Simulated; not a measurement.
**CH6GeN2: vertical spin-state energies, by script**

Which spin state of CH6GeN2 lies lowest at this geometry? Wanted for CH6GeN2: vertical spin-state energies. SMILES: N=[CH][GeH2][NH2].

All numbers are computed with an electronic-structure code through its Python package. Level of theory: r2SCAN0/def2-TZVP.

## 1. The system

Bond lengths: N1–C2 1.282 Å, C2–Ge3 1.925 Å, Ge3–N4 1.864 Å, N1–H5 1.030 Å, C2–H6 1.084 Å, Ge3–H7 1.550 Å, Ge3–H8 1.550 Å, N4–H9 1.044 Å, N4–H10 1.044 Å. Angles: N1–C2–Ge3 120.8°, N1–C2–H6 119.7°, Ge3–C2–H6 119.4°, C2–N1–H5 121.2°, C2–Ge3–N4 109.6°, C2–Ge3–H7 109.4°, C2–Ge3–H8 109.4°, N4–Ge3–H7 109.4°, N4–Ge3–H8 109.5°, H7–Ge3–H8 109.6°, Ge3–N4–H9 106.8°, Ge3–N4–H10 106.7°, H9–N4–H10 106.8°.

No structure file is read: the coordinates are typed or built in the script.

## 2. The script

spin_ch6gen2.py reads:

```python
# -*- coding: utf-8 -*-
"""Vertical spin-state energies of CH6GeN2."""

import logging
import sys

import dft as az

logging.basicConfig(stream=sys.stdout, format="%(name)s: %(message)s")
log = logging.getLogger("run")
log.setLevel(logging.INFO)


def main():
    geometry_ang = [
        ("N", (1.9742, 0.4678, 0.1402)),
        ("C", (1.1332, -0.3221, 0.7001)),
        ("Ge", (-0.545, -0.7379, -0.1465)),
        ("N", (-1.5267, 0.8285, -0.3889)),
        ("H", (1.7741, 0.8988, -0.774)),
        ("H", (1.3679, -0.7632, 1.6624)),
        ("H", (-1.346, -1.7149, 0.7512)),
        ("H", (-0.2778, -1.3981, -1.5231)),
        ("H", (-0.9389, 1.465, -0.972)),
        ("H", (-1.6149, 1.2761, 0.5506)),
    ]
    molecule = az.Crystal.molecule()
    for symbol, xyz in geometry_ang:
        molecule = molecule.atom(symbol, xyz)

    job = molecule.calculation()
    job = job.basis(gaussian="def2-TZVP")
    job = job.functional("r2scan0")
    found = {}
    for unpaired in [0, 2]:
        rep = job.spin("collinear", total=unpaired).run(threads=1).report
        s = unpaired / 2
        found[unpaired] = rep["free_energy_ev"]
        log.info(f"2S+1 = {unpaired + 1}: E = {found[unpaired]:.5f} eV, <S^2> = {abs(rep['mean_field']['state']['spin_squared']):.3f} (pure state {s * (s + 1):.2f})")
    lowest = min(found, key=found.get)
    for unpaired, e in found.items():
        log.info(f"multiplicity {unpaired + 1}: {23.060548 * (e - found[lowest]):.1f} kcal/mol above the lowest")


if __name__ == "__main__":
    main()
```

## 3. The input behind the calls

The engine receives this input (first run):

```yaml
crystal:
  periodic: [false, false, false]
  atoms:
    - { symbol: "N", position_ang: [1.9742, 0.4678, 0.1402] }
    - { symbol: C, position_ang: [1.1332, -0.3221, 0.7001] }
    - { symbol: Ge, position_ang: [-0.545, -0.7379, -0.1465] }
    - { symbol: "N", position_ang: [-1.5267, 0.8285, -0.3889] }
    - { symbol: H, position_ang: [1.7741, 0.8988, -0.774] }
    - { symbol: H, position_ang: [1.3679, -0.7632, 1.6624] }
    - { symbol: H, position_ang: [-1.346, -1.7149, 0.7512] }
    - { symbol: H, position_ang: [-0.2778, -1.3981, -1.5231] }
    - { symbol: H, position_ang: [-0.9389, 1.465, -0.972] }
    - { symbol: H, position_ang: [-1.6149, 1.2761, 0.5506] }
basis:
  gaussian:
    orbitals: def2-TZVP
hamiltonian:
  xc: r2scan0
magnetization:
  spin_polarized: true
  initial_magnetization: 0.0
```

## 4. Launch

Run with:

```sh
$ python spin_ch6gen2.py
```

Log:

```text
run: 2S+1 = 1: E = -60629.97422 eV, <S^2> = 0.000 (pure state 0.00)
run: 2S+1 = 3: E = -60627.17332 eV, <S^2> = 2.014 (pure state 2.00)
run: multiplicity 1: 0.0 kcal/mol above the lowest
run: multiplicity 3: 64.6 kcal/mol above the lowest
```

Wall time 54 s (1 thread of Arm Neoverse V1, shared host); peak memory 0.6 GiB.

## 5. What changed from run to run

The engine's inputs for the other runs:

Run 2, against run 1:

```diff
@@ -21 +21 @@
-  initial_magnetization: 0.0
+  initial_magnetization: 2.0
```

Lines on the test bed's own set-up are left out of the output.

A comment line of the script is reworded here; the code is as run.

## 6. The engine's runs

The 2 runs, in the order started:

```tsv
run	2S+1	energy from run 1 (eV)	<S²>	SCF cycles	CPU time (s)
1	1	0.0000	0.00	17	21
2	3	2.8009	2.01	31	33
```

## 7. Outcome

```
        quantity             value
   runs compared                 2
          lowest  run 1 (2S+1 = 1)
next above it by          2.801 eV
```

In words: In order: multiplicity 1 (+0.00 eV) and multiplicity 3 (+2.80 eV), all at the one geometry. The geometry is a force-field or estimated start, not a minimum of this method, and the basis set is short of its limit. All parts are taken at fixed geometry, without zero-point energy.
